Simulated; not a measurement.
# P started on an O site and H started at a bond centre in orthorhombic Pca2_1 HfO2, 97 atoms, charge −1, part 2 of 2

unnamed code, PAW.

## Step 3: Single point with HSE06

in.yaml reads:

```yaml
crystal:
  lattice:
    - [10.456577, 0.000000, 0.000000]
    - [0.000000, 10.034553, 0.000000]
    - [0.000000, 0.000000, 10.083143]
  atoms:
    - { symbol: Hf, position: [0.016964, 0.133961, 0.122788] }
    - { symbol: Hf, position: [0.012441, 0.131411, 0.623339] }
    - { symbol: Hf, position: [0.018074, 0.633279, 0.123618] }
    - { symbol: Hf, position: [0.018275, 0.633927, 0.622081] }
    - { symbol: Hf, position: [0.518699, 0.136697, 0.116288] }
    - { symbol: Hf, position: [0.515395, 0.140219, 0.620198] }
    - { symbol: Hf, position: [0.518761, 0.632392, 0.122171] }
    - { symbol: Hf, position: [0.528033, 0.662252, 0.632561], spin: 0.111 }
    - { symbol: Hf, position: [0.484296, 0.360468, 0.358386], spin: 0.111 }
    - { symbol: Hf, position: [0.480498, 0.369702, 0.861349] }
    - { symbol: Hf, position: [0.484545, 0.867994, 0.372735] }
    - { symbol: Hf, position: [0.484919, 0.871275, 0.878305] }
    - { symbol: Hf, position: [0.984168, 0.366067, 0.371602] }
    - { symbol: Hf, position: [0.981540, 0.366791, 0.872929] }
    - { symbol: Hf, position: [0.986653, 0.862912, 0.371371] }
    - { symbol: Hf, position: [0.984731, 0.864982, 0.873183] }
    - { symbol: Hf, position: [0.268546, 0.365622, 0.117612] }
    - { symbol: Hf, position: [0.249299, 0.354588, 0.626106], spin: 0.111 }
    - { symbol: Hf, position: [0.267927, 0.865066, 0.124393] }
    - { symbol: Hf, position: [0.268057, 0.868639, 0.625293] }
    - { symbol: Hf, position: [0.766974, 0.366423, 0.120641] }
    - { symbol: Hf, position: [0.766426, 0.370042, 0.619690] }
    - { symbol: Hf, position: [0.766759, 0.866539, 0.124263] }
    - { symbol: Hf, position: [0.771753, 0.869457, 0.621047] }
    - { symbol: Hf, position: [0.232451, 0.131996, 0.370037] }
    - { symbol: Hf, position: [0.232655, 0.131929, 0.874636] }
    - { symbol: Hf, position: [0.237347, 0.632267, 0.373607] }
    - { symbol: Hf, position: [0.235280, 0.633510, 0.875107] }
    - { symbol: Hf, position: [0.735492, 0.132397, 0.371171] }
    - { symbol: Hf, position: [0.733598, 0.135165, 0.870078] }
    - { symbol: Hf, position: [0.735500, 0.633502, 0.373554] }
    - { symbol: Hf, position: [0.735881, 0.635360, 0.876378] }
    - { symbol: O, position: [0.185258, 0.035920, 0.057911] }
    - { symbol: O, position: [0.183319, 0.035423, 0.555540] }
    - { symbol: O, position: [0.184621, 0.537766, 0.057409] }
    - { symbol: O, position: [0.184006, 0.530572, 0.550196] }
    - { symbol: O, position: [0.685272, 0.036522, 0.052244] }
    - { symbol: O, position: [0.686205, 0.039347, 0.556497] }
    - { symbol: O, position: [0.690556, 0.540268, 0.060574] }
    - { symbol: O, position: [0.700843, 0.551248, 0.560438], spin: 0.111 }
    - { symbol: O, position: [0.317822, 0.462882, 0.301149] }
    - { symbol: O, position: [0.302677, 0.453499, 0.821336] }
    - { symbol: O, position: [0.315263, 0.961321, 0.306504] }
    - { symbol: O, position: [0.313313, 0.961594, 0.810720] }
    - { symbol: O, position: [0.816978, 0.462225, 0.305978] }
    - { symbol: O, position: [0.814189, 0.464120, 0.805763] }
    - { symbol: O, position: [0.817416, 0.960999, 0.305310] }
    - { symbol: O, position: [0.820459, 0.967776, 0.801859] }
    - { symbol: O, position: [0.436934, 0.461977, 0.055653] }
    - { symbol: O, position: [0.434641, 0.964151, 0.058215] }
    - { symbol: O, position: [0.436402, 0.964777, 0.557390] }
    - { symbol: O, position: [0.935744, 0.463832, 0.054667] }
    - { symbol: O, position: [0.938795, 0.460955, 0.555815] }
    - { symbol: O, position: [0.934785, 0.964307, 0.054373] }
    - { symbol: O, position: [0.936425, 0.963135, 0.550989] }
    - { symbol: O, position: [0.064715, 0.035129, 0.303126] }
    - { symbol: O, position: [0.066160, 0.032678, 0.803442] }
    - { symbol: O, position: [0.066617, 0.537023, 0.305173] }
    - { symbol: O, position: [0.065051, 0.535664, 0.803626] }
    - { symbol: O, position: [0.566626, 0.036712, 0.302391] }
    - { symbol: O, position: [0.563819, 0.040953, 0.805934] }
    - { symbol: O, position: [0.569959, 0.533074, 0.303098] }
    - { symbol: O, position: [0.564238, 0.552473, 0.825825], spin: 0.111 }
    - { symbol: O, position: [0.379522, 0.222996, 0.241529] }
    - { symbol: O, position: [0.371708, 0.215954, 0.747759] }
    - { symbol: O, position: [0.385461, 0.728319, 0.250309] }
    - { symbol: O, position: [0.384025, 0.737501, 0.756806] }
    - { symbol: O, position: [0.883131, 0.229320, 0.247329] }
    - { symbol: O, position: [0.880748, 0.231867, 0.746980] }
    - { symbol: O, position: [0.883896, 0.728445, 0.248098] }
    - { symbol: O, position: [0.885156, 0.730685, 0.747883] }
    - { symbol: O, position: [0.133097, 0.272017, 0.248172] }
    - { symbol: O, position: [0.123931, 0.265048, 0.752741] }
    - { symbol: O, position: [0.134681, 0.769057, 0.248986] }
    - { symbol: O, position: [0.134324, 0.767873, 0.748147] }
    - { symbol: O, position: [0.634365, 0.266866, 0.241508] }
    - { symbol: O, position: [0.635211, 0.269661, 0.745764] }
    - { symbol: O, position: [0.633302, 0.769639, 0.249944] }
    - { symbol: O, position: [0.640434, 0.783448, 0.756356] }
    - { symbol: O, position: [0.113038, 0.264167, 0.497512] }
    - { symbol: O, position: [0.117473, 0.270434, 0.999273] }
    - { symbol: O, position: [0.121494, 0.769232, 0.498789] }
    - { symbol: O, position: [0.118598, 0.770208, 0.998917] }
    - { symbol: O, position: [0.624494, 0.267894, 0.487910] }
    - { symbol: O, position: [0.618911, 0.274977, 0.992691] }
    - { symbol: O, position: [0.626221, 0.782398, 0.496072] }
    - { symbol: O, position: [0.619119, 0.773202, 0.002694] }
    - { symbol: O, position: [0.363659, 0.224082, 0.492488], spin: 0.111 }
    - { symbol: O, position: [0.370885, 0.229574, 0.994162] }
    - { symbol: O, position: [0.370670, 0.731950, 0.501158], spin: 0.111 }
    - { symbol: O, position: [0.368205, 0.729130, 0.002331] }
    - { symbol: O, position: [0.868038, 0.229570, 0.497463] }
    - { symbol: O, position: [0.868068, 0.229609, 0.997497] }
    - { symbol: O, position: [0.874121, 0.730334, 0.496691] }
    - { symbol: O, position: [0.869322, 0.731406, 0.999834] }
    - { symbol: P, position: [0.465912, 0.438274, 0.593162], spin: 0.111 }
    - { symbol: H, position: [0.373668, 0.548973, 0.630773], spin: 0.111 }
  symmetry: { detect: false }
kpoints:
  mp_grid: { grid: [1, 1, 1], shift: [0.25, 0.25, 0.25] }
hamiltonian:
  xc: hse06
total_charge: -1
magnetization:
  spin_polarized: true
scf:
  occupations: { method: fermi_dirac, width: 0.01 }
output:
  forces: true
  eigenvalues: true
  populations: true
  charged_corrections: { epsilon: 28 }
  eigenstates: { kpoints: [[0.25, 0.25, 0.25]], e_range: [-6.0, 6.0], localisation: true }
```

The run is started by

```sh
dft run in.yaml --threads 8 --pin off --max-ram 118750MiB --runs-dir r --events-out ev --progress --plain --backend cuda --devices 0,
```

What it wrote:

```text
Pseudopotentials: kind: paw
Functional definition: HSE06
  parameter a = 0.25
  parameter omega = 0.11/bohr
  exchange = pbe_x - a*pbe_x_sr(omega) + a*exact_x_sr(omega)
  correlation = pbe_c
Crystal: 97 atoms, lattice volume = 1057.995 Å³
Basis set: ecut = 420 eV, 20751 PW (Γ), exchange–correlation on 144×144×144 points (8 copies of the dense FFT grid, shifted against one another)
Bands: 731, of which v1, the nominal top of the filled ones, is band 609 counted from 1 (608 counted from 0)
Symmetry: 1 space group operations
k-points: 1
Non-local potential: Hf, projectors of the file, l = 0: 3, l = 1: 2, l = 2: 2, l = 3: 3
Non-local potential: O, projectors of the file, l = 0: 2, l = 1: 2, l = 2: 1
Non-local potential: P, projectors of the file, l = 0: 2, l = 1: 2, l = 2: 2
Non-local potential: H, projectors of the file, l = 0: 2, l = 1: 1
PAW form: soft (Blöchl's): semilocal exchange-correlation on the pseudo side does not see the compensation charge
PAW frozen core: Hf, regenerated for the run's functional, and the local potential with it (the file was generated under x = pbe(κ = 0.804, μ = 0.2195149727645171), c = pbe(β = 0.06672455060314922))
PAW frozen core: O, regenerated for the run's functional, and the local potential with it (the file was generated under x = pbe(κ = 0.804, μ = 0.2195149727645171), c = pbe(β = 0.06672455060314922))
PAW frozen core: P, regenerated for the run's functional, and the local potential with it (the file was generated under x = pbe(κ = 0.804, μ = 0.2195149727645171), c = pbe(β = 0.06672455060314922))
PAW one-centre angular grid: Hf, 590 points (default); XC on 64 Gauss nodes
PAW one-centre angular grid: O, 110 points (default); XC on 96 Gauss nodes
PAW one-centre angular grid: P, 110 points (default); XC on 64 Gauss nodes
PAW one-centre angular grid: H, 110 points (default); XC on 64 Gauss nodes
Initial density: superposition of atomic densities (chi_scale 0.1, normalization cell, long waves kept (reshape's long-wave potential 0.48 eV rms))
Starting moments: Σ|m| = 0.999 μB on 9 of 97 sites
Initial wavefunctions: pseudopotential atomic-orbital guess
Functional: x = pbe(κ = 0.804, μ = 0.2195149727645171), c = pbe(β = 0.06672455060314922), warm-up for x = pbe(κ = 0.804, μ = 0.2195149727645171) + 0.25 (exact − pbe) at short range (hse, ω = 0.20786987370883472 Å⁻¹), c = pbe(β = 0.06672455060314922); HSE06 as pw.x's `hse` composes it (authors' and Libxc's form: `xc: wpbeh`)
iter 1 solved again at ethr=7.08e-3 eV; its pass at ethr=1.00e-1 eV (dr2=8.61e1 eV) is discarded
SCF iter   1: F=—  HF=-539771.130896 eV  |F-HF|=—  |Δ(HF+E_count)|=         —  Δρ=4.21e-2 (↑4.20e-2 ↓4.21e-2)  dr2=8.73e1  dr2_m=9.53e-2  M=0.975 μB ∫|m|=1.024 μB  β_m=0.30  ethr=7.08e-3  ⟨swp⟩=3.0  Hψ=7066  notcnv=0
preconditioner: auto → none  [insulator: Δε(μ)=0.087 eV  Ē_g=18.756 eV  σ=0.010 eV  W_gap=0.97  n_scr=400 (ndim 8)  ℏωp=38.8 eV  f_vac=0.000  D(μ)=2.51/eV (n_scr^D=6)]
[... 8 lines of SCF cycles left out ...]
SCF iter   7: F=—  HF=-539749.383614 eV  |F-HF|=—  |Δ(HF+E_count)|=   3.72e-2  Δρ=1.37e-3 (↑1.37e-3 ↓1.37e-3)  dr2=9.06e-2  dr2_m=6.31e-3  M=1.000 μB ∫|m|=1.036 μB  β_m=0.30  ethr=1.83e-5  ⟨swp⟩=17.0  Hψ=4173  notcnv=0  defer=10
[... 1 line left out ...]
[... 1 line left out ...]
spin-set hold released at iteration 8 (site moments contracting): the magnetisation degrees of freedom join the quasi-Newton model from the next iteration; the mixer history was flushed
[... 9 lines left out ...]
SCF 1 stopped early in 17 iterations: F = -539749.405186 eV  dr2 = 6.07e-6
Initial density: handed on by an earlier stage of this run
Starting moments: Σ|m| = 0.999 μB on 9 of 97 sites; this step starts from the density that it was given
Initial wavefunctions: those handed on with the density
Functional: x = pbe(κ = 0.804, μ = 0.2195149727645171) + 0.25 (exact − pbe) at short range (hse, ω = 0.20786987370883472 Å⁻¹), c = pbe(β = 0.06672455060314922); HSE06 as pw.x's `hse` composes it (authors' and Libxc's form: `xc: wpbeh`)
[... 1 line left out ...]
Frozen-core exchange: fock
[... 12 lines left out ...]
[... 7 lines left out ...]
SCF 4 converged in 6 iterations: F = -539756.425475 eV  dr2 = 4.02e-10
  Residual-converged pass: ⟨swp⟩=3.0  Hψ=3145  notcnv=0  max |occ|·‖R‖ = 2.2e-7 eV (tolerance 2.7e-7 eV)  dr2=4.68e-10  dr2_m=1.26e-11  dr2_onsite=3.46e-11  max |Δocc| = 0.0e0
hybrid outer 3: dexx = +6.809e-8 eV, tail = 5.63e-9 eV, Δε = 2.62e-4 eV (about 1.90e-5 eV left of the loop's levels), ΔF = 7.85e-4 eV/Å (tail 2.38e-4)
NSCF: frozen V_eff on 1 k-points
this state was not tested for a lower state beside it, because the functional holds exact exchange (a hybrid, or Hartree-Fock), whose exchange loop this test does not read (fock_operator); the stability check (scf.self_checks: high) cannot read this state: a pseudopotential is PAW: the check reads norm-conserving sets alone
hybrid SCF converged: 3 outer / 23 inner (+17 warm-up), last move |dexx| = 6.81e-8 eV, tail = 5.63e-9 eV
Magnetization: 1.0000 μB (609.0000 up, 608.0000 down)
Absolute magnetization: 1.1371 μB (∫|ρ↑−ρ↓|, with the PAW one-centre terms)
Spin contamination: 0.0041 ħ² per cell (⟨S²⟩ above its minimum at these occupations)
Per-site moments (μB) at R_I (Å): [(8.756634520315814e-5, 0.8365175569653773), (0.0003886907987018208, 0.8265752929835678), (7.896753407442282e-5, 0.8368362276072944), (0.0004478184899570672, 0.840306349639499), (0.00032907238602362335, 0.8365993756245501), (0.011751183811189461, 0.8436243779217867), (0.0008675193403216873, 0.8358788075016205), (0.093983821168491, 0.8143961268878976), (0.028525183 [...]
Free energy (F): -539756.425475 eV
Harris-Foulkes:  -539756.425475 eV  (|F-HF|=2.33e-10)
Internal energy: -539756.425475 eV  (E = F + TS)
E sigma→0 (E₀):  -539756.425475 eV
Fermi energy:    19.498064 eV
--- Per-component energies (eV) ---
  E_band       = -1701.605809
  E_kinetic    = 24652.089736
  E_local      = -187192.899653  (includes V_loc(G=0)·N_el)
  E_nonlocal   = -37258.556853
  E_hartree    = 85920.279131
  E_xc         = -11373.643052
  E_vxc        = -11516.367269  (∫ρ·V_xc dr)
  E_exx        = -4943.739334  (= α·E_x^exact, valence–valence)
  E_paw        = -229815.998680  (= ΣΔE_a)
  E_vpaw       = 47660.894077  (= ΣTr[D̂ρ^β])
  E_aug_tail   = 0.153625  (compensation charges beyond the density's cutoff)
  E_ewald      = -179779.219878
  E_core_change = 35.109476  (= ΣΔE_core)
  E_smearing   = -0.000000  (= −TS)
  E_closure    = 0.000008  (closes the sum)
  E_deformation_potential = -24.597389  (in the stress; not in F)
  Σ components = -539756.425475   (vs F -539756.425475, Δ=0.00e0)
--- Forces (eV/Å), atoms counted from 1 ---
  atom   1  Hf    -0.03117068    -0.05550067     0.07338731
  atom   2  Hf    -0.01135847    -0.04040796     0.08273118
[... 5 atoms left out ...]
  atom   8  Hf    -0.34221483    -0.41398570     0.07130564
  atom   9  Hf     0.08723718     0.07717538     0.23041511
[... 8 atoms left out ...]
  atom  18  Hf     0.10130920     0.10527960     0.03147902
[... 8 atoms left out ...]
  atom  27  Hf     0.03040376    -0.05272833     0.15701729
[... 12 atoms left out ...]
  atom  40  O      0.10159387    -0.01580321    -0.03520003
[... 1 atom left out ...]
  atom  42  O      0.01082116    -0.00682364     0.04848073
[... 20 atoms left out ...]
  atom  63  O      0.08174068     0.02553746     0.07231680
[... 3 atoms left out ...]
  atom  67  O     -0.03832219     0.20975906     0.04452629
[... 16 atoms left out ...]
  atom  84  O      0.11111187    -0.17275203    -0.13842492
[... 5 atoms left out ...]
  atom  90  O     -0.02110130     0.14642097    -0.21737713
[... 5 atoms left out ...]
  atom  96  P     -0.19963665     0.12508757    -0.10851891
  atom  97  H      0.26358528     0.11069178     0.02977839
  max |Σ_I F_I| component: 1.99e-4 eV/Å
--- Charged-cell corrections in eV (Makov–Payne, q = -1.000 e, ε = 28.000) ---
  F (periodic)     = -539756.425475  (uncorrected; the corrections below are reported, never added to it)
  E_corr1          = +0.071562  (monopole, q²α_M/2εL)
  F Makov-Payne    = -539756.353913  (F + E_corr1; no measured alignment; for a localised charge, not one spread in a band: unchecked)
--- Band table (eV) ---
[... 1 line left out ...]
[... 1 line left out ...]
--- Löwdin populations: 97 sites ---
  site symbol       q [e]    m [muB]
     0     Hf     24.4581     0.0003
     1     Hf     24.4531     0.0019
[... 5 atoms left out ...]
     7     Hf     24.8612     0.3235
     8     Hf     24.6548     0.0957
[... 8 atoms left out ...]
    17     Hf     24.6353     0.0883
[... 21 atoms left out ...]
    39      O      6.7317    -0.0021
[... 1 atom left out ...]
    41      O      6.7295     0.0016
[... 20 atoms left out ...]
    62      O      6.7290    -0.0023
[... 26 atoms left out ...]
    89      O      6.7267    -0.0014
[... 5 atoms left out ...]
    95      P      5.2010     0.1234
    96      H      1.0007     0.0924
  spilling = 0.002847 (of n_electrons = 1217.000000)
```

It took 2.9 min on 1 × NVIDIA GB300 Max-Q with 8 threads of Arm Neoverse-V2, shared host; peak host memory 5.9 GiB.

Top filled level 18.986 eV, lowest empty level 20.011 eV: 1.02 eV apart at the single k point (¼, ¼, ¼).

Frontier states and how far they spread:

```csv
level (eV),spin,filling,atoms sharing it,main element,its share,largest atom
0.00,up,1.00,10.5,Hf,0.42,Hf8 (0.18)
1.02,down,0.00,19.4,Hf,0.48,P96 (0.12)
1.26,up,0.00,55.8,Hf,0.60,–
1.28,down,0.00,51.1,Hf,0.61,–
1.34,up,0.00,51.1,Hf,0.60,–
1.37,up,0.00,50.4,Hf,0.59,–
1.38,down,0.00,50.2,Hf,0.60,–
1.44,up,0.00,50.3,Hf,0.61,–
```

On these atoms HSE06 leaves forces up to 0.54 eV/Å (on Hf8), as they were relaxed at another level of theory (and may have been on other k points).

Where the spin sits (Löwdin, μB): Hf8 +0.32, P96 +0.12, Hf9 +0.10, H97 +0.09, Hf18 +0.09, Hf6 +0.04.

## Step 4: Outcome

The summary covers parts 1 to 2.

```
             level           time  top filled to lowest empty (eV)  moment (μB)
PBEsol, relaxation     37 s (GPU)                             0.25         1.00
             HSE06  2.9 min (GPU)                             1.02         1.00
```

```
            quantity                               value
          relaxation  14 recorded steps, 17.30 eV gained
       largest shift                        1.12 Å (H97)
largest local moment                      +0.32 μB on Hf
```

**What this shows.** The relaxation lowers the energy by 17.30 eV; the largest shift is 1.12 Å (H97). At the same k points, PBEsol gives a spacing 0.77 eV smaller than the 1.02 eV of HSE06. In a defect cell this spacing can involve defect levels, so it need not be the gap.
